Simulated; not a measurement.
# In4P: from a guess to a relaxed structure

The task: take a trial cell of In4P to zero force and stress.

Method: DFT PBE, scalar-relativistic, plane waves, PAW.

### Step 1. The structure to begin with

The structure is cubic, space group Pm-3m (No. 221). Conventional cell: a = 4.938 Å, b = 4.938 Å, c = 4.938 Å, α = 90.00°, β = 90.00°, γ = 90.00°. In (site symmetry 4/mmm) has 2 P at 2.47 Å in its first shell of neighbours. Around In (site symmetry m-3m) lie 12 In at 3.49 Å. P (site symmetry m-3m) is surrounded by 6 In at 2.47 Å.

Structure file:

```cif
data_structure
_symmetry_space_group_name_H-M 'P 1'
_symmetry_Int_Tables_number 1
_cell_length_a 4.9382
_cell_length_b 4.9382
_cell_length_c 4.9382
_cell_angle_alpha 90.000
_cell_angle_beta 90.000
_cell_angle_gamma 90.000
_cell_volume 120.42
loop_
_atom_site_label
_atom_site_type_symbol
_atom_site_fract_x
_atom_site_fract_y
_atom_site_fract_z
_atom_site_occupancy
In1 In 0.50000 0.00000 0.00000 1
In2 In 0.00000 0.50000 0.00000 1
In3 In 0.00000 0.00000 0.50000 1
In4 In 0.50000 0.50000 0.50000 1
P1 P 0.00000 0.00000 0.00000 1
```

The cell is invented: random cell by space group and Wyckoff sites (Pm-3m, No. 221). Lengths come from tabulated atomic sizes and are only a guess.

### Step 2. The guess as it stands, on a coarse mesh

input.yaml

```yaml
crystal:
  lattice:
    - [4.93818843, 0.0, 0.0]
    - [0.0, 4.93818843, 0.0]
    - [0.0, 0.0, 4.93818843]
  atoms:
    - { symbol: In, position: [0.5, 0.0, 0.0] }
    - { symbol: In, position: [0.0, 0.5, 0.0] }
    - { symbol: In, position: [0.0, 0.0, 0.5] }
    - { symbol: In, position: [0.5, 0.5, 0.5] }
    - { symbol: P, position: [0.0, 0.0, 0.0] }
basis:
  ecutwfc: 420
kpoints:
  mp_grid: { grid: [4, 4, 4] }
hamiltonian:
  xc: pbe
scf:
  occupations: { method: gaussian, width: 0.1 }
  lower_state_search: "off"
output:
  forces: true
  stress: true
  eigenvalues: true
```

Launch:

```sh
> dft run input.yaml --threads 1 --pin off --max-ram 2560MiB --backend cpu --events-out ev --progress --plain --runs-dir out
```

Log:

```text
[... 33 lines left out ...]
SCF 1 converged in 8 iterations: F = -23144.552244 eV  dr2 = 2.88e-9
SCF converged after 8 iterations
Free energy (F): -23144.552244 eV
Harris-Foulkes:  -23144.552244 eV  (|F-HF|=2.44e-10)
Internal energy: -23144.527858 eV  (E = F + TS)
E sigma→0 (E₀):  -23144.540051 eV
Entropy (-TS):   -0.024386 eV (-4.877 meV/atom)
Fermi energy:    10.088055 eV
--- Per-component energies (eV) ---
  E_band       = -82.406507
  E_kinetic    = 1046.996301
  E_local      = -4550.070855  (includes V_loc(G=0)·N_el)
  E_nonlocal   = 1500.112222
  E_hartree    = 1795.013530
  E_xc         = -929.866722
  E_vxc        = -466.493620  (∫ρ·V_xc dr)
  E_paw        = -17177.905792  (= ΣΔE_a)
  E_vpaw       = -1202.978995  (= ΣTr[D̂ρ^β])
  E_aug_tail   = 0.000109  (compensation charges beyond the density's cutoff)
  E_ewald      = -4828.806651
  E_smearing   = -0.024386  (= −TS)
  E_closure    = 0.000000  (closes the sum)
  Σ components = -23144.552244   (vs F -23144.552244, Δ=0.00e0)
--- Forces (eV/Å), atoms counted from 1 ---
  atom   1  In     0.00000000    -0.00000000     0.00000000
  atom   2  In     0.00000000     0.00000000    -0.00000000
  atom   3  In     0.00000000    -0.00000000    -0.00000000
  atom   4  In     0.00000000     0.00000000     0.00000000
  atom   5  P     -0.00000000     0.00000000     0.00000000
  max |Σ_I F_I| component: 6.23e-29 eV/Å
--- Stress (GPa, compression-positive) ---
       13.537125      -0.000000       0.000000
       -0.000000      13.537125       0.000000
        0.000000       0.000000      13.537125
  P = ⅓ Tr σ = 13.5371 GPa (135.371 kbar)
--- Band table (eV; the first three rows and the last of 10) ---
  k-point 0: bands = ["-5.4800", "-4.6680", "-4.6680", "-4.6680", "-4.6215", "-4.6215", "-4.4779", "-4.4779", "-4.4779", "-4.3738", "-4.3738", "-4.3188", "-4.3188", "-4.2312", "-4.2312", "-4.2312", "-4.1828", "-4.1293", "-4.1293", "-4.1293", "-1.4124", "4.4242", "5.2100", "5.2100", "5.2100", "7.0039", "7.0039", "10.5612", "10.6402", "10.6402", "10.6402", "13.5670", "13.5670", "13.5670", "15.6424"]
  k-point 1: bands = ["-5.3455", "-4.6534", "-4.6263", "-4.6263", "-4.6029", "-4.6007", "-4.4912", "-4.4411", "-4.4411", "-4.4258", "-4.3661", "-4.3517", "-4.3169", "-4.2710", "-4.2710", "-4.2326", "-4.2062", "-4.1905", "-4.1905", "-4.1293", "-1.3209", "2.9730", "5.4603", "5.4603", "5.5564", "7.1445", "7.9282", "9.8203", "10.2881", "10.2881", "12.2010", "12.9407", "12.9407", "12.9736", "15.8324"]
  k-point 2: bands = ["-5.1723", "-4.6357", "-4.6011", "-4.5826", "-4.5694", "-4.5694", "-4.5076", "-4.4991", "-4.3797", "-4.3694", "-4.3694", "-4.3674", "-4.3311", "-4.3311", "-4.2926", "-4.2814", "-4.2814", "-4.2446", "-4.2339", "-4.1293", "-1.2041", "2.1047", "5.7613", "5.7613", "6.3648", "6.5694", "7.3124", "9.7397", "9.7397", "11.3506", "13.1849", "13.1849", "13.3405", "13.7775", "15.0320"]
  k-point 9: bands = ["-4.6598", "-4.6598", "-4.6598", "-4.6063", "-4.6063", "-4.6063", "-4.5779", "-4.5779", "-4.4397", "-4.3966", "-4.3966", "-4.3966", "-4.2693", "-4.2693", "-4.2693", "-4.2348", "-4.2348", "-4.1672", "-4.1672", "-4.1672", "-1.4684", "3.8472", "3.8472", "3.8472", "5.6726", "6.9297", "6.9297", "6.9297", "13.5171", "13.5171", "13.5171", "14.3468", "14.3468", "15.0722", "16.2053"]
```

It took 7 s on 1 thread of Intel Xeon at 2.50GHz (Skylake/Cascade Lake), shared host; peak memory 0.38 GiB.

From the probe: pressure 13.5 GPa, largest force 0.00 eV/Å, gap on this mesh none (metal). A cheap, loose relaxation comes first.

### Step 3. A loose first relaxation

Edit input.yaml of step 2 so:

```diff
@@ -24 +24,6 @@
   eigenvalues: true
+relax:
+  adjacent_minimum: "off"
+  f_tol: 0.04
+  max_steps: 70
+  cell: { stress_tol: 0.4 }
```

Launch:

```sh
> dft run input.yaml --threads 1 --pin off --max-ram 2560MiB --backend cpu --events-out ev --progress --plain --runs-dir out
```

Log:

```text
Warning: RAYON_NUM_THREADS=1 ignored (pool sized by the plan → 1); use --threads N
Engine: dft, x86_64-unknown-linux-gnu
Pseudopotentials: kind: paw
Pseudopotential: In, paw, valence charge 13, recommended cutoff 420 eV (normal), In.paw
Pseudopotential: P, paw, valence charge 5, recommended cutoff 420 eV (normal), P.paw
Functional definition: PBE
  parameter kappa = 0.804
  parameter beta = 0.06672455060314922
  exchange = pbe_x(kappa = kappa, mu = beta*pi^2/3)
  correlation = pbe_c(beta = beta)
Crystal: 5 atoms, lattice volume = 120.421 Å³
Basis set: ecut = 420 eV, 2373 PW (Γ), exchange–correlation on 72×72×72 points (8 copies of the dense FFT grid, shifted against one another)
Bands: 35, of which v1, the nominal top of the filled ones, is band 29 counted from 1 (28 counted from 0)
Symmetry: 48 space group operations
Space group: Pm-3m (ITA 221), of the structure as read, at distance tolerance 4.9e-5 Å
k-points: 10 of 64
Non-local potential: In, projectors of the file, l = 0: 2, l = 1: 2, l = 2: 2, l = 3: 2
Non-local potential: P, projectors of the file, l = 0: 2, l = 1: 2, l = 2: 2
PAW form: soft (Blöchl's): semilocal exchange-correlation on the pseudo side does not see the compensation charge
PAW one-centre angular grid: In, 590 points (default); XC on 64 Gauss nodes
PAW one-centre angular grid: P, 110 points (default); XC on 64 Gauss nodes
Initial density: superposition of atomic densities (neutral atoms: chi_scale 0, normalization atom), corrected by the library's trained network
Initial wavefunctions: pseudopotential atomic-orbital guess
Functional: x = pbe(κ = 0.804, μ = 0.2195149727645171), c = pbe(β = 0.06672455060314922)
SCF iter   1: F=—  HF=-23144.662618 eV  |F-HF|=—  |Δ(HF+E_count)|=         —  Δρ=8.04e-3  dr2=3.75e-1  ethr=1.77e-3  ⟨swp⟩=8.9  Hψ=1627  notcnv=0
preconditioner: auto → Resta (q_TF=auto, 2.409 Å⁻¹)  ε∞=4.2  [insulator: Δε(μ)=0.263 eV  Ē_g=14.350 eV  σ=0.100 eV  W_gap=0.69  n_scr=26 (ndim 8)  ℏωp=25.5 eV  f_vac=0.000  D(μ)=1.12/eV (n_scr^D=6)  ε∞_Penn≈4.2]
SCF iter   2: F=—  HF=-23144.567774 eV  |F-HF|=—  |Δ(HF+E_count)|=   9.48e-2  Δρ=3.38e-3  dr2=5.89e-2  ethr=6.58e-4  ⟨swp⟩=2.6  Hψ=504  notcnv=0  defer=13
SCF iter   3: F=—  HF=-23144.552733 eV  |F-HF|=—  |Δ(HF+E_count)|=   1.50e-2  Δρ=9.80e-4  dr2=2.24e-3  ethr=1.03e-4  ⟨swp⟩=2.1  Hψ=418  notcnv=0  defer=13
SCF iter   4: F=—  HF=-23144.552489 eV  |F-HF|=—  |Δ(HF+E_count)|=   2.43e-4  Δρ=4.95e-4  dr2=1.27e-3  ethr=3.92e-6  ⟨swp⟩=2.7  Hψ=455  notcnv=0  defer=13
SCF iter   5: F=—  HF=-23144.552270 eV  |F-HF|=—  |Δ(HF+E_count)|=   2.19e-4  Δρ=1.47e-4  dr2=1.07e-4  ethr=2.22e-6  ⟨swp⟩=2.0  Hψ=382  notcnv=0  defer=13
SCF iter   6: F=—  HF=-23144.552250 eV  |F-HF|=—  |Δ(HF+E_count)|=   2.03e-5  Δρ=3.30e-5  dr2=3.16e-6  ethr=1.87e-7  ⟨swp⟩=2.2  Hψ=406  notcnv=0  defer=13
SCF iter   7: F=—  HF=-23144.552245 eV  |F-HF|=—  |Δ(HF+E_count)|=   5.44e-6  Δρ=1.05e-5  dr2=3.65e-7  ethr=5.54e-9  ⟨swp⟩=2.2  Hψ=413  notcnv=0  defer=16
SCF iter   8: F=-23144.552244 eV  HF=-23144.552244 eV  |F-HF|=2.44e-10  |Δ(HF+E_count)|=   4.61e-8  Δρ=1.47e-6  dr2=2.88e-9  ethr=1.75e-10  ⟨swp⟩=11.5  Hψ=1488  notcnv=0
SCF 1 converged in 8 iterations: F = -23144.552244 eV  dr2 = 2.88e-9
relax step   1: F+E_penalty+E_count = -23144.55224445 eV  Δ(F+E_penalty+E_count) = +0.000e0 eV  max|allowed force component| = 6.879e-29 eV/Å  Δτ_max = 0.0000 Å  P = +13.537 GPa  Ω = 120.421 Å³  (8 SCF iters, dr2 threshold 1.00e-7 eV, accepted)
Crystal: 5 atoms, lattice volume = 138.905 Å³
Basis set: ecut = 420 eV, 2721 PW (Γ), exchange–correlation on 72×72×72 points (8 copies of the dense FFT grid, shifted against one another)
Initial density: handed on by an earlier stage of this run
Initial wavefunctions: those handed on with the density
iter 1 solved again at ethr=1.84e-4 eV; its pass at ethr=3.10e-3 eV (dr2=1.05e-1 eV) is discarded
SCF iter   1: F=—  HF=-23145.559659 eV  |F-HF|=—  |Δ(HF+E_count)|=         —  Δρ=5.61e-3  dr2=1.05e-1  ethr=1.84e-4  ⟨swp⟩=1.7  Hψ=2132  notcnv=0
preconditioner: auto → Resta (q_TF=auto, 2.352 Å⁻¹)  ε∞=3.9  [insulator: Δε(μ)=0.218 eV  Ē_g=13.950 eV  σ=0.100 eV  W_gap=0.83  n_scr=26 (ndim 8)  ℏωp=23.8 eV  f_vac=0.000  D(μ)=1.38/eV (n_scr^D=6)  ε∞_Penn≈3.9]
SCF iter   2: F=—  HF=-23145.531900 eV  |F-HF|=—  |Δ(HF+E_count)|=   2.78e-2  Δρ=2.29e-3  dr2=9.45e-3  ethr=1.84e-4  ⟨swp⟩=2.0  Hψ=457  notcnv=0
SCF iter   3: F=—  HF=-23145.530228 eV  |F-HF|=—  |Δ(HF+E_count)|=   1.67e-3  Δρ=8.67e-4  dr2=8.84e-4  ethr=1.66e-5  ⟨swp⟩=2.0  Hψ=422  notcnv=0
SCF iter   4: F=—  HF=-23145.530231 eV  |F-HF|=—  |Δ(HF+E_count)|=   3.50e-6  Δρ=1.29e-4  dr2=1.79e-5  ethr=1.55e-6  ⟨swp⟩=3.0  Hψ=647  notcnv=0
SCF iter   5: F=—  HF=-23145.530216 eV  |F-HF|=—  |Δ(HF+E_count)|=   1.54e-5  Δρ=3.36e-5  dr2=2.31e-6  ethr=3.15e-8  ⟨swp⟩=2.0  Hψ=629  notcnv=0
SCF iter   6: F=-23145.530217 eV  HF=-23145.530217 eV  |F-HF|=1.30e-8  |Δ(HF+E_count)|=   1.10e-6  Δρ=8.71e-6  dr2=9.78e-8  ethr=8.77e-10  ⟨swp⟩=9.4  Hψ=1479  notcnv=0
SCF 2 converged in 6 iterations: F = -23145.530217 eV  dr2 = 9.78e-8
relax step   2: F+E_penalty+E_count = -23145.53021717 eV  Δ(F+E_penalty+E_count) = -9.780e-1 eV  max|allowed force component| = 2.163e-29 eV/Å  Δτ_max = 0.0000 Å  P = +4.476 GPa  Ω = 138.905 Å³  energy of the carried Pulay correction = -5.601e-3 eV  (6 SCF iters, dr2 threshold 5.00e-7 eV, accepted)
Crystal: 5 atoms, lattice volume = 150.273 Å³
Basis set: ecut = 420 eV, 2945 PW (Γ), exchange–correlation on 72×72×72 points (8 copies of the dense FFT grid, shifted against one another)
iter 1 solved again at ethr=5.45e-5 eV; its pass at ethr=3.10e-3 eV (dr2=3.11e-2 eV) is discarded
SCF iter   1: F=—  HF=-23145.727285 eV  |F-HF|=—  |Δ(HF+E_count)|=         —  Δρ=2.65e-3  dr2=3.11e-2  ethr=5.45e-5  ⟨swp⟩=1.9  Hψ=2072  notcnv=0
preconditioner: auto → Resta (q_TF=auto, 2.321 Å⁻¹)  ε∞=3.8  [insulator: Δε(μ)=0.122 eV  Ē_g=13.704 eV  σ=0.100 eV  W_gap=0.61  n_scr=26 (ndim 8)  ℏωp=22.9 eV  f_vac=0.000  D(μ)=2.09/eV (n_scr^D=6)  ε∞_Penn≈3.8]
SCF iter   2: F=—  HF=-23145.719265 eV  |F-HF|=—  |Δ(HF+E_count)|=   8.02e-3  Δρ=9.64e-4  dr2=2.15e-3  ethr=5.45e-5  ⟨swp⟩=2.0  Hψ=428  notcnv=0
SCF iter   3: F=—  HF=-23145.718825 eV  |F-HF|=—  |Δ(HF+E_count)|=   4.40e-4  Δρ=3.80e-4  dr2=1.80e-4  ethr=3.78e-6  ⟨swp⟩=2.0  Hψ=418  notcnv=0
SCF iter   4: F=—  HF=-23145.718798 eV  |F-HF|=—  |Δ(HF+E_count)|=   2.73e-5  Δρ=7.47e-5  dr2=5.19e-6  ethr=3.17e-7  ⟨swp⟩=2.9  Hψ=641  notcnv=0
SCF iter   5: F=-23145.718797 eV  HF=-23145.718797 eV  |F-HF|=4.94e-8  |Δ(HF+E_count)|=   1.33e-6  Δρ=1.41e-5  dr2=3.32e-7  ethr=8.77e-10  ⟨swp⟩=8.9  Hψ=1718  notcnv=0
SCF 3 converged in 5 iterations: F = -23145.718797 eV  dr2 = 3.32e-7
relax step   3: F+E_penalty+E_count = -23145.71879665 eV  Δ(F+E_penalty+E_count) = -1.886e-1 eV  max|allowed force component| = 1.890e-29 eV/Å  Δτ_max = 0.0000 Å  P = +1.149 GPa  Ω = 150.273 Å³  energy of the carried Pulay correction = -8.670e-3 eV  (5 SCF iters, dr2 threshold 5.00e-7 eV, accepted)
Crystal: 5 atoms, lattice volume = 154.643 Å³
Basis set: ecut = 420 eV, 2969 PW (Γ), exchange–correlation on 72×72×72 points (8 copies of the dense FFT grid, shifted against one another)
iter 1 solved again at ethr=6.03e-6 eV; its pass at ethr=3.10e-3 eV (dr2=3.44e-3 eV) is discarded
SCF iter   1: F=—  HF=-23145.736329 eV  |F-HF|=—  |Δ(HF+E_count)|=         —  Δρ=8.61e-4  dr2=3.37e-3  ethr=6.03e-6  ⟨swp⟩=2.2  Hψ=1868  notcnv=0
preconditioner: auto → Kerker (q_TF=auto, 2.310 Å⁻¹)  [metal: Δε(μ)=0.080 eV  Ē_g=13.621 eV  σ=0.100 eV  W_gap=0.43  n_scr=26 (ndim 8)  ℏωp=22.5 eV  f_vac=0.000  D(μ)=2.56/eV (n_scr^D=18)]
SCF iter   2: F=—  HF=-23145.735677 eV  |F-HF|=—  |Δ(HF+E_count)|=   6.51e-4  Δρ=4.68e-4  dr2=9.67e-4  ethr=5.91e-6  ⟨swp⟩=1.9  Hψ=369  notcnv=0
SCF iter   3: F=—  HF=-23145.735449 eV  |F-HF|=—  |Δ(HF+E_count)|=   2.28e-4  Δρ=1.09e-4  dr2=3.99e-5  ethr=1.70e-6  ⟨swp⟩=2.0  Hψ=421  notcnv=0
SCF iter   4: F=—  HF=-23145.735430 eV  |F-HF|=—  |Δ(HF+E_count)|=   1.96e-5  Δρ=3.67e-5  dr2=4.60e-6  ethr=7.00e-8  ⟨swp⟩=2.9  Hψ=668  notcnv=0
SCF iter   5: F=—  HF=-23145.735428 eV  |F-HF|=—  |Δ(HF+E_count)|=   1.36e-6  Δρ=1.20e-5  dr2=6.03e-7  ethr=8.07e-9  ⟨swp⟩=3.0  Hψ=637  notcnv=0
SCF iter   6: F=-23145.735428 eV  HF=-23145.735428 eV  |F-HF|=7.67e-9  |Δ(HF+E_count)|=   7.15e-8  Δρ=4.15e-6  dr2=3.50e-8  ethr=8.77e-10  ⟨swp⟩=6.5  Hψ=1335  notcnv=0
SCF 4 converged in 6 iterations: F = -23145.735428 eV  dr2 = 3.50e-8
relax step   4: F+E_penalty+E_count = -23145.73542809 eV  Δ(F+E_penalty+E_count) = -1.663e-2 eV  max|allowed force component| = 2.358e-29 eV/Å  Δτ_max = 0.0000 Å  P = +0.174 GPa  Ω = 154.643 Å³  energy of the carried Pulay correction = -9.782e-3 eV  (6 SCF iters, dr2 threshold 5.00e-7 eV, accepted)
Initial wavefunctions: pseudopotential atomic-orbital guess (no wavefunctions were taken with the density)
iter 1 solved again at ethr=1.65e-7 eV; its pass at ethr=3.10e-3 eV (dr2=9.40e-5 eV) is discarded
SCF iter   1: F=—  HF=-23145.746371 eV  |F-HF|=—  |Δ(HF+E_count)|=         —  Δρ=1.97e-4  dr2=7.80e-6  ethr=1.65e-7  ⟨swp⟩=3.9  Hψ=2445  notcnv=0
preconditioner: auto → Kerker (q_TF=auto, 2.310 Å⁻¹)  [metal: Δε(μ)=0.072 eV  Ē_g=13.612 eV  σ=0.100 eV  W_gap=0.39  n_scr=26 (ndim 8)  ℏωp=22.5 eV  f_vac=0.000  D(μ)=2.60/eV (n_scr^D=18)]
SCF iter   2: F=—  HF=-23145.746398 eV  |F-HF|=—  |Δ(HF+E_count)|=   2.66e-5  Δρ=1.03e-4  dr2=2.07e-6  ethr=1.37e-8  ⟨swp⟩=2.0  Hψ=631  notcnv=0
SCF iter   3: F=—  HF=-23145.746419 eV  |F-HF|=—  |Δ(HF+E_count)|=   2.11e-5  Δρ=1.52e-5  dr2=8.06e-8  ethr=3.62e-9  ⟨swp⟩=2.4  Hψ=621  notcnv=0
SCF iter   4: F=-23145.746419 eV  HF=-23145.746419 eV  |F-HF|=2.02e-9  |Δ(HF+E_count)|=   3.41e-7  Δρ=1.55e-6  dr2=3.05e-9  ethr=5.61e-12  ⟨swp⟩=6.3  Hψ=1873  notcnv=0
SCF 5 converged in 4 iterations: F = -23145.746419 eV  dr2 = 3.05e-9
relax step   5: F+E_penalty+E_count = -23145.74641902 eV  Δ(F+E_penalty+E_count) = -1.099e-2 eV  max|allowed force component| = 3.162e-29 eV/Å  Δτ_max = 0.0000 Å  P = +0.253 GPa  Ω = 154.643 Å³  stress off target by 2.53e-1 GPa  SCF on the basis re-selected at this cell (its energy is not comparable with the rows above)  (4 SCF iters)
basis re-selected at this cell: Δ(F+E_penalty+E_count) = -1.099e-2 eV, ΔP = +0.079 GPa vs the last step (what re-selecting the basis moved, of the pressure what is left beyond the Pulay correction that the steps carried, after the strain that the cell walked since its last selection, with what the two solves' SCF thresholds leave and, on support functions, any second-order correction that the steps lacked; it is no measure of the basis error at this ecutwfc). This SCF's stress stands 2.53e-1 GPa from its target on what of the cell is left free (relax.cell.stress_tol is 4.00e-1 GPa) and its largest allowed force component is 3.16e-29 eV/Å (relax.f_tol is 4.00e-2 eV/Å): within both
SCF converged after 4 iterations
Free energy (F): -23145.746419 eV
Harris-Foulkes:  -23145.746419 eV  (|F-HF|=2.02e-9)
Internal energy: -23145.733435 eV  (E = F + TS)
E sigma→0 (E₀):  -23145.739927 eV
Entropy (-TS):   -0.012984 eV (-2.597 meV/atom)
Fermi energy:    7.086037 eV
--- Per-component energies (eV) ---
  E_band       = -243.227300
  E_kinetic    = 1029.849314
  E_local      = -5150.825311  (includes V_loc(G=0)·N_el)
  E_nonlocal   = 1498.371923
  E_hartree    = 2017.716748
  E_xc         = -922.865828
  E_vxc        = -456.764110  (∫ρ·V_xc dr)
  E_paw        = -17175.442075  (= ΣΔE_a)
  E_vpaw       = -1199.290224  (= ΣTr[D̂ρ^β])
  E_aug_tail   = 0.000107  (compensation charges beyond the density's cutoff)
  E_ewald      = -4442.538312
  E_smearing   = -0.012984  (= −TS)
  E_closure    = 0.000000  (closes the sum)
  Σ components = -23145.746419   (vs F -23145.746419, Δ=0.00e0)
--- Forces (eV/Å), atoms counted from 1 ---
  atom   1  In    -0.00000000    -0.00000000    -0.00000000
  atom   2  In     0.00000000    -0.00000000     0.00000000
  atom   3  In    -0.00000000     0.00000000    -0.00000000
  atom   4  In    -0.00000000    -0.00000000     0.00000000
  atom   5  P      0.00000000    -0.00000000     0.00000000
  max |Σ_I F_I| component: 7.33e-29 eV/Å
--- Stress (GPa, compression-positive) ---
        0.252777      -0.000000      -0.000000
       -0.000000       0.252777      -0.000000
       -0.000000      -0.000000       0.252777
  P = ⅓ Tr σ = 0.2528 GPa (2.528 kbar)
--- Band table (eV; the first three rows and the last of 10) ---
  k-point 0: bands = ["-7.6741", "-7.6741", "-7.6741", "-7.6656", "-7.6656", "-7.6549", "-7.2883", "-7.2883", "-7.2883", "-7.2819", "-7.2819", "-7.2337", "-7.2337", "-7.2337", "-7.1983", "-7.1983", "-7.1943", "-7.1064", "-7.1064", "-7.1064", "-3.5575", "1.5104", "3.2350", "3.2350", "3.2350", "3.8191", "3.8191", "5.8625", "7.6545", "7.6545", "7.6545", "10.1354", "10.1354", "10.1354", "12.3142"]
  k-point 1: bands = ["-7.6732", "-7.6676", "-7.6676", "-7.6633", "-7.6612", "-7.5929", "-7.2852", "-7.2829", "-7.2723", "-7.2723", "-7.2707", "-7.2377", "-7.2349", "-7.2349", "-7.2286", "-7.2051", "-7.1992", "-7.1340", "-7.1340", "-7.1064", "-3.5045", "0.8712", "2.6668", "3.4004", "3.4004", "3.9080", "4.5475", "6.3410", "7.4194", "7.4194", "8.8606", "9.0719", "9.6414", "9.6414", "12.0816"]
  k-point 2: bands = ["-7.6723", "-7.6610", "-7.6609", "-7.6609", "-7.6567", "-7.5140", "-7.2840", "-7.2814", "-7.2752", "-7.2639", "-7.2639", "-7.2526", "-7.2424", "-7.2228", "-7.2001", "-7.1990", "-7.1990", "-7.1915", "-7.1915", "-7.1064", "-3.4437", "0.2943", "3.2765", "3.3734", "3.5943", "3.5943", "4.0073", "7.0479", "7.0479", "8.4201", "9.1397", "9.7525", "9.7525", "9.8499", "10.7829"]
  k-point 9: bands = ["-7.6671", "-7.6671", "-7.6671", "-7.6587", "-7.6587", "-7.3225", "-7.3225", "-7.3225", "-7.3062", "-7.2771", "-7.2771", "-7.2771", "-7.2314", "-7.2314", "-7.1790", "-7.1790", "-7.1790", "-7.1432", "-7.1432", "-7.1432", "-3.4336", "1.4678", "1.4678", "1.4678", "2.6626", "4.8407", "4.8407", "4.8407", "9.2826", "9.2826", "9.2826", "10.8586", "10.8630", "10.8630", "12.2882"]
--- Relaxed structure (4 steps of the walk, 4 accepted, 1 SCFs on fresh bases) ---
  F+E_penalty+E_count = -23145.74641902 eV   max|allowed force component| = 3.162e-29 eV/Å   (the final SCF, on the basis selected at the relaxed cell)
  cell:  # Å, volume = 154.6425 Å³
    - [5.367552389284407, -1.0291688140319292e-33, -2.8246972517679458e-33]
    - [-1.542750132535192e-33, 5.367552389284407, 3.851859888774472e-34]
    - [-3.0814879110195774e-33, 3.851859888774472e-34, 5.367552389284407]
  atoms:
    - { symbol: In, position: [0.5, 1.6720043062051242e-36, 1.096895763572259e-36] }
    - { symbol: In, position: [9.75018456486183e-37, 0.5, 2.843803831489851e-37] }
    - { symbol: In, position: [-2.6813007553692957e-36, 3.297035067090764e-36, 0.5] }
    - { symbol: In, position: [0.5, 0.5, 0.5] }
    - { symbol: P, position: [8.287656880597564e-36, 2.8590384948649543e-36, 1.5031534537753454e-36] }
```

Run time: 37 s. Hardware: 1 thread of Intel Xeon at 2.50GHz (Skylake/Cascade Lake), shared host; peak memory 0.41 GiB.

The steps of the relaxation:

| step | E - E(step 1) (eV/cell) | largest force component (eV/Å) | pressure (GPa) | volume (Å³) |
| --- | --- | --- | --- | --- |
| 1 | 0.0000 | 0.0000 | 13.54 | 120.42 |
| 2 | -0.9780 | 0.0000 | 4.48 | 138.91 |
| 3 | -1.1666 | 0.0000 | 1.15 | 150.27 |
| 4 | -1.1832 | 0.0000 | 0.17 | 154.64 |
| 5 | -1.1942 | 0.0000 | 0.25 | 154.64 |

Step 1 is the start. Step 5 repeats the geometry before it on a plane-wave basis chosen anew for that cell, so its energy need not be comparable with the rows above.

|  | before | after | change |
| --- | --- | --- | --- |
| a (Å) | 4.938 | 5.368 | +8.7 % |
| b (Å) | 4.938 | 5.368 | +8.7 % |
| c (Å) | 4.938 | 5.368 | +8.7 % |
| volume (Å³/atom) | 24.08 | 30.93 | +28.4 % |
| shortest distance (Å) | 2.469 | 2.684 | +8.7 % |
| space group (0.01 Å) | Pm-3m | Pm-3m | same |

The run keeps the 48 symmetry operations of the start, so it could not have lowered the symmetry.

(Continued in part 2 of 2.)
